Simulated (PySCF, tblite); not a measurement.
# C₇H₁₁BClN: geometry, infrared bands and NMR shifts

What infrared bands and NMR shifts should C₇H₁₁BClN (`C=C(C)[C@@H]1C#[N+][B@@H-]1CCCl`) show?

Computed with tblite 0.8.0 and PySCF 2.14.0, with density-fitted response routines of our own, on a single molecule in the gas phase. Atoms are numbered from 0 throughout.

**1. The molecule as given**

21 atoms, charge 0, multiplicity 1; geometry from: force field or distance geometry start.

Bonds of the start (Å): C0–C1 1.33, C1–C2 1.52, C1–C3 1.52, C3–C4 1.42, C4–N5 1.15, N5–B6 1.52, B6–C7 1.63, C7–C8 1.54, C8–Cl9 1.79, B6–C3 1.65, C0–H10 1.09, C0–H11 1.09, C2–H12 1.12, C2–H13 1.10, C2–H14 1.12, C3–H15 1.11, B6–H16 1.20, C7–H17 1.11, C7–H18 1.12, C8–H19 1.11, C8–H20 1.11.

**2. Optimising the geometry with GFN2-xTB**

The job: settings as JSON, then the geometry in Å.

```
{"job": {"kind": "relax", "xc": "GFN2-xTB", "basis": "xTB"}, "charge": 0, "multiplicity": 1}
C     -1.549900     2.510900    -0.853600
C     -0.814300     1.431100    -0.612600
C     -0.712400     0.908300     0.811300
C      0.060700     0.806000    -1.682700
C     -0.495200     0.800900    -2.987200
N     -0.834100    -0.169300    -3.512800
B     -0.332800    -0.716800    -2.183100
C     -1.519000    -1.464000    -1.360300
C     -1.930500    -2.772300    -2.051400
Cl    -3.228700    -3.571300    -1.115400
H     -1.600500     2.956200    -1.843900
H     -2.144000     2.976500    -0.061000
H     -1.718200     0.531600     1.141200
H      0.025300     0.089100     0.881200
H     -0.407200     1.736800     1.493100
H      1.142600     1.038000    -1.635300
H      0.629300    -1.421700    -2.317400
H     -1.165700    -1.707400    -0.341100
H     -2.409300    -0.795400    -1.284000
H     -1.062700    -3.458500    -2.114900
H     -2.320800    -2.555600    -3.070800
```

Run with:

```console
$ OMP_NUM_THREADS=1 python probes_run.py task.json out
```

One launch serves the whole session: the jobs run in the order shown.

What it wrote:

```text
step      E/eV     max force
  0    -793.73438    6.866
  1    -793.79544    7.504
  2    -794.27546    2.794
  3    -794.40710    2.561
  4    -794.47460    0.994
  5    -794.51856    0.746
  6    -794.53880    0.769
  7    -794.59022    0.582
  8    -794.62260    0.710
  9    -794.66758    0.821
 10    -794.70934    0.892
 11    -794.77502    0.828
 12    -794.80342    1.741
 13    -794.84641    0.555
 14    -794.89391    1.344
 15    -794.92486    1.243
 16    -794.95833    1.132
 17    -794.98658    0.578
 18    -795.01782    0.714
 19    -795.04584    0.686
 20    -795.06326    0.834
 21    -795.08295    0.364
 22    -795.09757    0.398
 23    -795.10905    0.259
 24    -795.12038    0.247
 25    -795.13014    0.322
 26    -795.14018    0.241
 27    -795.14908    0.276
 28    -795.15522    0.459
 29    -795.16018    0.183
 30    -795.16478    0.138
 31    -795.17019    0.112
 32    -795.17264    0.111
 33    -795.17539    0.109
 34    -795.17737    0.091
 35    -795.17935    0.089
 36    -795.18092    0.082
 37    -795.18233    0.097
 38    -795.18357    0.078
 39    -795.18471    0.073
 40    -795.18565    0.063
 41    -795.18641    0.075
 42    -795.18703    0.077
 43    -795.18760    0.058
 44    -795.18819    0.055
 45    -795.18890    0.059
 46    -795.18974    0.073
 47    -795.19064    0.067
 48    -795.19154    0.062
 49    -795.19248    0.070
 50    -795.19364    0.070
 51    -795.19513    0.094
 52    -795.19676    0.115
 53    -795.19816    0.103
 54    -795.19929    0.095
 55    -795.20014    0.077
 56    -795.20099    0.066
 57    -795.20174    0.059
 58    -795.20252    0.059
 59    -795.20319    0.059
 60    -795.20381    0.071
 61    -795.20435    0.078
 62    -795.20483    0.078
 63    -795.20531    0.068
 64    -795.20590    0.065
 65    -795.20668    0.077
 66    -795.20759    0.064
 67    -795.20843    0.065
 68    -795.20913    0.115
 69    -795.20982    0.074
 70    -795.21073    0.077
 71    -795.21188    0.062
 72    -795.21271    0.069
 73    -795.21368    0.076
 74    -795.21490    0.090
 75    -795.21648    0.094
 76    -795.21814    0.096
 77    -795.21924    0.131
 78    -795.22067    0.117
 79    -795.22193    0.105
 80    -795.22466    0.106
 81    -795.22556    0.088
 82    -795.22727    0.076
 83    -795.22831    0.065
 84    -795.22914    0.165
 85    -795.23033    0.124
 86    -795.23341    0.181
 87    -795.23561    0.184
 88    -795.23732    0.263
 89    -795.23683    0.303
 90    -795.24042    0.181
 91    -795.24197    0.127
 92    -795.24501    0.154
 93    -795.24712    0.184
 94    -795.24929    0.145
 95    -795.25213    0.125
 96    -795.25431    0.104
 97    -795.25571    0.176
 98    -795.25809    0.143
 99    -795.26068    0.149
100    -795.26398    0.149
101    -795.26637    0.120
102    -795.26834    0.129
103    -795.27076    0.134
104    -795.27182    0.169
105    -795.27322    0.117
106    -795.27410    0.065
107    -795.27489    0.063
108    -795.27544    0.064
109    -795.27600    0.081
110    -795.27678    0.082
111    -795.27762    0.090
112    -795.27844    0.069
113    -795.27920    0.075
114    -795.27977    0.055
115    -795.28018    0.051
116    -795.28053    0.064
117    -795.28100    0.075
118    -795.28177    0.085
119    -795.28289    0.073
120    -795.28391    0.080
121    -795.28486    0.062
122    -795.28584    0.086
123    -795.28696    0.077
124    -795.28763    0.103
125    -795.28851    0.061
126    -795.28895    0.057
127    -795.28957    0.036
128    -795.28986    0.037
129    -795.29019    0.031
130    -795.29035    0.026
131    -795.29048    0.024
132    -795.29057    0.019
133    -795.29067    0.018
134    -795.29076    0.021
135    -795.29085    0.023
136    -795.29091    0.018
137    -795.29095    0.013
138    -795.29098    0.012
139    -795.29101    0.014
140    -795.29105    0.016
141    -795.29110    0.012
142    -795.29114    0.011
143    -795.29118    0.014
144    -795.29121    0.012
145    -795.29124    0.009
```

The steps of the relaxation: (not every step is listed)

| step | energy from step 0 (eV) | largest force (eV/Å) |
| --- | --- | --- |
| 0 | 0.0000 | 6.8664 |
| 1 | -0.0611 | 7.5036 |
| 2 | -0.5411 | 2.7936 |
| 3 | -0.6727 | 2.5612 |
| 4 | -0.7402 | 0.9936 |
| 5 | -0.7842 | 0.7457 |
| 6 | -0.8044 | 0.7694 |
| 7 | -0.8558 | 0.5824 |
| 8 | -0.8882 | 0.7102 |
| 21 | -1.3486 | 0.3641 |
| 34 | -1.4430 | 0.0913 |
| 47 | -1.4563 | 0.0668 |
| 60 | -1.4694 | 0.0705 |
| 73 | -1.4793 | 0.0763 |
| 86 | -1.4990 | 0.1814 |
| 99 | -1.5263 | 0.1491 |
| 112 | -1.5441 | 0.0691 |
| 125 | -1.5541 | 0.0608 |
| 138 | -1.5566 | 0.0124 |
| 140 | -1.5567 | 0.0161 |
| 141 | -1.5567 | 0.0124 |
| 142 | -1.5568 | 0.0112 |
| 143 | -1.5568 | 0.0136 |
| 144 | -1.5568 | 0.0122 |
| 145 | -1.5569 | 0.0092 |

Close pairs (by a distance rule), those that changed most:

| bond | before (Å) | after (Å) | change (Å) |
| --- | --- | --- | --- |
| N5–B6 | 1.523 | 3.409 | +1.886 |
| C4–B6 | 1.725 | 2.440 | +0.715 |
| B6–C7 | 1.626 | 1.569 | -0.057 |
| C3–B6 | 1.651 | 1.595 | -0.055 |
| C2–H12 | 1.124 | 1.090 | -0.033 |
| B6–H16 | 1.200 | 1.171 | -0.030 |
| C2–H14 | 1.116 | 1.087 | -0.029 |
| C3–C4 | 1.418 | 1.444 | +0.026 |

The final coordinates are the input of the step that follows.

**3. Harmonic vibrations with GFN2-xTB**

The job: settings as JSON, then the geometry in Å.

```
{"job": {"kind": "ir", "xc": "GFN2-xTB", "basis": "xTB"}, "charge": 0, "multiplicity": 1}
C     -1.899216     1.924717    -0.950935
C     -0.791713     1.277860    -0.626613
C     -0.273552     1.190762     0.775798
C      0.045581     0.541939    -1.653158
C      0.072563     1.268140    -2.901042
N      0.079995     1.850511    -3.885229
B     -0.415209    -0.945827    -1.999220
C     -1.754438    -1.504976    -1.403762
C     -2.109245    -2.923586    -1.818387
Cl    -3.635161    -3.454654    -1.041551
H     -2.248000     1.984046    -1.968454
H     -2.491763     2.434998    -0.211217
H     -0.101820     0.152008     1.058362
H      0.676799     1.719131     0.860419
H     -0.975922     1.634706     1.476139
H      1.087517     0.510682    -1.306653
H      0.260479    -1.584900    -2.710178
H     -1.726713    -1.453523    -0.310465
H     -2.575350    -0.835134    -1.681173
H     -1.344811    -3.635812    -1.509952
H     -2.267446    -2.998075    -2.893356
```

What it wrote:

```text
mode    cm-1     km/mol
  1      16.8      3.67
  2      33.9      0.90
  3      52.7      0.15
  4      67.6      1.18
  5      91.5      3.60
  6     140.5      3.89
  7     158.2      0.42
  8     181.4      0.39
  9     199.6      3.17
 10     288.4      1.26
 11     355.4      4.17
 12     364.4      2.73
 13     397.9      3.03
 14     454.3      4.61
 15     509.5      0.37
 16     550.7      1.99
 17     573.7      1.11
 18     706.2      3.48
 19     725.3      7.18
 20     752.0     38.72
 21     785.8     42.94
 22     896.0     33.77
 23     901.6     26.42
 24     932.5      6.81
 25     963.0     12.69
 26     988.0      8.25
 27    1003.0      2.74
 28    1031.0     17.18
 29    1042.7      3.56
 30    1060.0      2.74
 31    1086.1      9.13
 32    1104.2     82.04
 33    1127.5    118.71
 34    1180.8     10.24
 35    1226.9     14.40
 36    1232.1      1.86
 37    1283.4     50.74
 38    1294.7    160.02
 39    1399.9      5.89
 40    1420.0      3.17
 41    1433.6     17.08
 42    1445.1      1.34
 43    1480.1      5.82
 44    1485.7      4.33
 45    1725.8     24.48
 46    2397.0    283.02
 47    2648.3     99.03
 48    2895.8      9.74
 49    2934.6      4.72
 50    2964.2      4.50
 51    2988.7      7.73
 52    2993.3     18.23
 53    2993.7     16.91
 54    3009.1     27.00
 55    3051.4     22.81
 56    3106.9     11.27
 57    3132.1     36.06
```

Which atoms move in the most intense modes:

| cm⁻¹ | km/mol | atoms |
| --- | --- | --- |
| 752 | 38.7 | B6 20 %, H16 18 %, C8 13 % |
| 786 | 42.9 | C3 21 %, B6 16 %, H16 15 % |
| 1104 | 82.0 | H15 37 %, C3 34 % |
| 1128 | 118.7 | B6 33 %, H16 14 %, H17 14 %, H18 12 % |
| 1283 | 50.7 | C1 41 %, C3 24 %, H15 15 % |
| 1295 | 160.0 | C7 26 %, H17 23 %, H18 21 % |
| 2397 | 283.0 | C4 60 %, N5 40 % |
| 2648 | 99.0 | H16 92 % |

The optimised geometry no longer has the bonds of the starting formula, so what follows describes that rearranged structure.

**4. Nuclear shieldings: PBE0/pcSseg-1**

The job, as its differences from that of step 3:

```diff
@@ -1,2 +1,2 @@
-{"job": {"kind": "ir", "xc": "GFN2-xTB", "basis": "xTB"}, "charge": 0, "multiplicity": 1}
+{"job": {"kind": "nmr", "xc": "PBE0", "basis": "pcSseg-1"}, "charge": 0, "multiplicity": 1}
 C     -1.899216     1.924717    -0.950935
```

With the program's defaults for keys left out, this is: GIAO PBE0/pcSseg-1 NMR shielding, non-relativistic, gas phase.

What it wrote:

```text
coarse grid: 18200 points
cycle   1  E = -812.3354398510  dE =  1.142e+00  |g| = 5.671e-01  |ddm| = 4.143e+00
cycle   2  E = -812.1943174608  dE =  1.411e-01  |g| = 9.944e-01  |ddm| = 1.380e+00
cycle   3  E = -812.4087523021  dE = -2.144e-01  |g| = 2.179e-01  |ddm| = 9.089e-01
cycle   4  E = -812.4193627867  dE = -1.061e-02  |g| = 4.467e-02  |ddm| = 2.003e-01
cycle   5  E = -812.4197840938  dE = -4.213e-04  |g| = 1.291e-02  |ddm| = 5.125e-02
cycle   6  E = -812.4198245913  dE = -4.050e-05  |g| = 3.239e-03  |ddm| = 1.455e-02
cycle   7  E = -812.4198266451  dE = -2.054e-06  |g| = 1.591e-03  |ddm| = 4.140e-03
final grid: 171496 points
cycle   8  E = -812.4758228206  dE = -5.568e-05  |g| = 9.740e-03  |ddm| = 3.950e-02
cycle   9  E = -812.4758108271  dE =  1.199e-05  |g| = 1.181e-02  |ddm| = 1.986e-02
cycle  10  E = -812.4758461255  dE = -3.530e-05  |g| = 2.126e-03  |ddm| = 1.170e-02
cycle  11  E = -812.4758471561  dE = -1.031e-06  |g| = 4.843e-04  |ddm| = 2.077e-03
cycle  12  E = -812.4758471997  dE = -4.365e-08  |g| = 2.335e-04  |ddm| = 5.269e-04
cycle  13  E = -812.4758472104  dE = -1.066e-08  |g| = 8.549e-05  |ddm| = 2.086e-04
cycle  14  E = -812.4758472119  dE = -1.526e-09  |g| = 1.832e-05  |ddm| = 7.929e-05
cycle  15  E = -812.4758472120  dE = -7.822e-11  |g| = 4.585e-06  |ddm| = 1.835e-05
converged SCF energy = -812.4758472120

GIAO shielding tensors (ppm)
atom      isotropic    diamagn.    paramagn.     s11        s22        s33       span
  0 C       64.264     251.492    -187.228    -46.143     83.689    155.247    201.390
  1 C       37.705     262.203    -224.498    -83.845     39.378    157.582    241.427
  2 C      158.921     248.335     -89.414    140.905    149.509    186.348     45.443
  3 C      149.273     248.063     -98.790    128.234    154.082    165.502     37.269
  4 C       67.211     260.294    -193.083    -54.326    -36.442    292.400    346.726
  5 N      -37.060     340.282    -377.342   -202.589   -195.068    286.477    489.066
  6 B       13.110     190.369    -177.259    -59.524    -18.205    117.058    176.581
  7 C      145.843     254.263    -108.420    121.561    146.583    169.386     47.825
  8 C      136.707     240.726    -104.018    101.283    134.654    174.184     72.900
  9 Cl     826.041    1142.921    -316.880    618.995    780.470   1078.659    459.664
 10 H       26.184      31.890      -5.706     22.513     25.716     30.322      7.809
 11 H       25.986      31.287      -5.301     22.831     25.694     29.434      6.603
 12 H       30.213      32.789      -2.576     26.319     29.767     34.552      8.233
 13 H       29.672      30.472      -0.800     25.682     27.720     35.614      9.932
 14 H       29.615      31.768      -2.154     25.963     27.808     35.073      9.110
 15 H       28.593      30.949      -2.356     23.443     29.785     32.550      9.107
 16 H       24.204      30.240      -6.036     18.162     26.452     27.997      9.835
 17 H       30.058      33.572      -3.514     24.099     30.842     35.233     11.134
 18 H       29.489      31.989      -2.500     23.457     30.067     34.943     11.486
 19 H       27.794      26.782       1.011     21.708     27.764     33.909     12.200
 20 H       27.755      25.394       2.360     21.819     27.706     33.739     11.921
```

Wall time 1.7 min (1 thread of Arm Neoverse N1, shared host); peak memory 0.98 GiB.

Shifts follow as δ = σ(reference) − σ, with reference shieldings (ppm) from runs at the same level and on the same kind of geometry: ¹H TMS 31.72, ¹³C TMS 186.9, ¹⁵N NH3 267.7, ¹¹B BF3·OEt2 100.1, ³⁵Cl HCl 950. The references are single molecules in the gas phase, so shifts against H2O, NH3, PH3, H3PO4 or CFCl3 are not on the usual liquid scales and can be off by tens of ppm. Each atom is listed at this fixed geometry, with no averaging over motion; a spectrum would average atoms that exchange fast.

| atoms | σ (ppm) | δ (ppm) |
| --- | --- | --- |
| C1 | 37.7 | 149.2 |
| C0 | 64.3 | 122.7 |
| C4 | 67.2 | 119.7 |
| C8 | 136.7 | 50.2 |
| C7 | 145.8 | 41.1 |
| C3 | 149.3 | 37.7 |
| C2 | 158.9 | 28.0 |
| H16 | 24.20 | 7.51 |
| H11 | 25.99 | 5.73 |
| H10 | 26.18 | 5.53 |
| H20 | 27.75 | 3.96 |
| H19 | 27.79 | 3.92 |
| H15 | 28.59 | 3.12 |
| H18 | 29.49 | 2.23 |
| H14 | 29.61 | 2.10 |
| H13 | 29.67 | 2.04 |
| H17 | 30.06 | 1.66 |
| H12 | 30.21 | 1.50 |
| N5 | -37.1 | 304.8 |
| B6 | 13.1 | 87.0 |
| Cl9 | 826 | 124 |

Charges from the same density, by scheme (e):

| atoms | Mulliken | IAO | Hirshfeld | ESP fit |
| --- | --- | --- | --- | --- |
| C0 | -0.03 | -0.34 | -0.10 | -0.66 |
| C1 | -0.44 | 0.04 | 0.02 | 0.41 |
| C2 | -0.14 | -0.42 | -0.11 | -0.64 |
| C3 | -0.36 | -0.29 | -0.07 | -0.47 |
| C4 | 0.07 | 0.15 | 0.09 | 0.41 |
| N5 | -0.24 | -0.25 | -0.23 | -0.48 |
| B6 | 0.43 | 0.23 | 0.21 | 0.44 |
| C7 | -0.47 | -0.41 | -0.15 | -0.01 |
| C8 | -0.19 | -0.22 | -0.03 | -0.25 |
| Cl9 | -0.16 | -0.13 | -0.09 | -0.17 |

Mayer bond orders: C0–C1 2.00, C1–C2 1.06, C1–C3 0.97, C3–C4 1.03, C4–N5 3.03, N5–B6 0.02, B6–C7 1.02, C7–C8 1.03, C8–Cl9 0.99, B6–C3 0.86.


**5. What came out**

| quantity | value |
| --- | --- |
| strongest single infrared mode (GFN2-xTB) | 2397 cm⁻¹, 283 km/mol |
| zero-point energy (GFN2-xTB) | 101.9 kcal/mol |
| ¹³C shifts against TMS (PBE0/pcSseg-1) | 149.2, 122.7, 119.7, 50.2, 41.1, 37.7, 28.0 ppm |
| ¹H shifts against TMS (PBE0/pcSseg-1) | 7.51, 5.73, 5.53, 3.96, 3.92, 3.12, 2.23, 2.10, 2.04, 1.66, 1.50 ppm |
| ¹⁵N shifts against NH3 (PBE0/pcSseg-1) | 304.8 ppm |
| ¹¹B shifts against BF3·OEt2 (PBE0/pcSseg-1) | 87.0 ppm |
| ³⁵Cl shifts against HCl (PBE0/pcSseg-1) | 124 ppm |

**Reading.** Relaxing lowered the energy by 1.557 eV in 145 steps; the close pair that moved most is N5–B6, from 1.523 to 3.409 Å. All 57 modes are real, so the xTB geometry is a minimum. The strongest single mode, at 2397 cm⁻¹, moves mainly C4 and N5. Unscaled tight-binding wavenumbers are off by several per cent, some by more. Its intensities can rank the bands wrongly. The structure rearranged or came apart on optimisation; the results belong to the end geometry, not to the formula as drawn. Shifts at one fixed geometry are not the observed spectrum, which averages over the motion. At PBE0/pcSseg-1: The largest span, 489 ppm, is at N5, where the paramagnetic term is -377 ppm.
